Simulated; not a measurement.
# CrAuF3: a trial structure relaxed, part 2 of 2

Aim: relax a trial structure of CrAuF3 and see where it ends.

DFT PBE, scalar-relativistic, plane waves, PAW. Earlier steps stand in the parts before.

## (4) Full relaxation

The end of the coarse run is made exact in the group found at a tolerance of 0.06 Å and reduced to its primitive cell.

Input file input.yaml:

```yaml
crystal:
  lattice:
    - [4.0741168232, 0.0, 0.0]
    - [0.0, 4.0741168232, 0.0]
    - [0.0, 0.0, 4.0741168232]
  atoms:
    - { symbol: Cr, position: [0.5, 0.5, 0.5], spin: 3.17 }
    - { symbol: Au, position: [0.0, 0.0, 0.0] }
    - { symbol: F, position: [0.0, 0.5, 0.5] }
    - { symbol: F, position: [0.5, 0.5, 0.0] }
    - { symbol: F, position: [0.5, 0.0, 0.5] }
basis:
  ecutwfc: 420
kpoints:
  mp_grid: { grid: [10, 10, 10] }
hamiltonian:
  xc: pbe
scf:
  occupations: { method: gaussian, width: 0.1 }
output:
  forces: true
  stress: true
  eigenvalues: true
  populations: true
magnetization:
  spin_polarized: true
relax:
  adjacent_minimum: "off"
  f_tol: 0.01
  max_steps: 80
  cell: { stress_tol: 0.05 }
```

Started as:

```
dft run input.yaml --threads 1 --pin off --max-ram 2560MiB --backend cpu --events-out ev --progress --plain --runs-dir out
```

Log, shortened:

```text
Warning: RAYON_NUM_THREADS=1 ignored (pool sized by the plan → 1); use --threads N
[...]
Pseudopotentials: kind: paw
Pseudopotential: Cr, paw, valence charge 14, recommended cutoff 420 eV (normal), Cr.paw
Pseudopotential: Au, paw, valence charge 19, recommended cutoff 420 eV (normal), Au.paw
Pseudopotential: F, paw, valence charge 7, recommended cutoff 420 eV (normal), F.paw
Functional definition: PBE
[...]
Crystal: 5 atoms, lattice volume = 67.624 Å³
Basis set: ecut = 420 eV, 1357 PW (Γ), exchange–correlation on 60×60×60 points (8 copies of the dense FFT grid, shifted against one another)
Bands: 35, of which v1, the nominal top of the filled ones, is band 27 counted from 1 (26 counted from 0)
Symmetry: 48 space group operations
Space group: Pm-3m (ITA 221), of the structure as read, at distance tolerance 4.1e-5 Å
[...]
--- Relaxed structure (3 steps of the walk, 3 accepted, 1 SCFs on fresh bases) ---
  F+E_penalty+E_count = -18951.07811811 eV   max|allowed force component| = 1.152e-29 eV/Å   (the final SCF, on the basis selected at the relaxed cell)
  cell:  # Å, volume = 67.7566 Å³
    - [4.076779756018123, 3.6111186457260667e-35, 1.2037062152420224e-35]
    - [4.413589455887415e-35, 4.076779756018123, 0.0]
    - [1.2037062152420224e-35, 0.0, 4.076779756018123]
  atoms:
    - { symbol: Cr, position: [0.5, 0.5, 0.5] }
    - { symbol: Au, position: [2.5211909270518106e-35, -7.878721646737831e-36, 1.1818082471401582e-36] }
    - { symbol: F, position: [-2.2060420611118447e-35, 0.5, 0.5] }
    - { symbol: F, position: [0.5, 0.5, -7.878721646836717e-37] }
    - { symbol: F, position: [0.5, 7.8787216466024e-36, 0.5] }
--- Löwdin populations: 5 sites ---
  site symbol       q [e]    m [muB]
     0     Cr     12.6519     3.3441
     1     Au     18.5697     0.0196
     2      F      7.5321     0.0308
     3      F      7.5321     0.0308
     4      F      7.5321     0.0308
  spilling = 0.003374 (of n_electrons = 54.000000)
```

It took 62 s on 1 thread of Intel Xeon at 2.70GHz, shared host; peak memory 0.53 GiB.

Step by step:

| step | energy from step 1 (eV/cell) | largest force component (eV/Å) | pressure (GPa) | volume (Å³) |
| --- | --- | --- | --- | --- |
| 1 | 0.0000 | 0.0000 | 0.19 | 67.62 |
| 2 | 0.0003 | 0.0000 | 0.06 | 67.72 |
| 3 | 0.0004 | 0.0000 | 0.00 | 67.76 |
| 4 | 0.0000 | 0.0000 | 0.01 | 67.76 |

Step 1 is the start. Step 4 repeats the geometry before it on a plane-wave basis chosen anew for that cell, so its energy need not be comparable with the rows above.

|  | before | after | change |
| --- | --- | --- | --- |
| a (Å) | 4.074 | 4.077 | +0.1 % |
| b (Å) | 4.074 | 4.077 | +0.1 % |
| c (Å) | 4.074 | 4.077 | +0.1 % |
| volume (Å³/atom) | 13.52 | 13.55 | +0.2 % |
| shortest distance (Å) | 2.037 | 2.038 | +0.1 % |
| space group (0.01 Å) | Pm-3m | Pm-3m | same |

Forces and stress were held to the start's 48 operations: a distortion of lower symmetry was not tested.

Per atom:

| atom | moment in the atom's sphere (μB) | Löwdin electrons |
| --- | --- | --- |
| Cr1 | 2.89 | 12.65 |
| Au2 | 0.01 | 18.57 |
| F3 | 0.02 | 7.53 |
| F4 | 0.02 | 7.53 |
| F5 | 0.02 | 7.53 |

The Löwdin counts miss 0.18 of the 54 electrons, which the atomic orbitals do not span, so they are no charges.

## (5) Results

The summary covers parts 1 to 2. Changes of volume or cell count from the first structure of part 1.

| quantity | value |
| --- | --- |
| symmetry at the end (tolerance 0.05 Å) | space group Pm-3m (No. 221) |
| conventional cell | a = 4.077 Å, b = 4.077 Å, c = 4.077 Å, α = 90.00°, β = 90.00°, γ = 90.00° |
| volume | 13.55 Å³/atom |
| energy over the elements (uncorrected; H, N, O, F and Cl as molecules) | -1.44 eV/atom |
| gap on the mesh | none (metal) |
| total moment | 3.53 μB/cell |

The symmetry goes from space group Pmmm (No. 47) to space group Pm-3m (No. 221), and the volume per atom grows by 13.0 % from the first guess. It lies below the elements, which doesn't yet make it stable: competing phases were not computed in this session. No finished test with a distortion of lower symmetry is shown, so the end may be a saddle point. Spin-orbit coupling is left out for Au. Other magnetic orders were not searched.
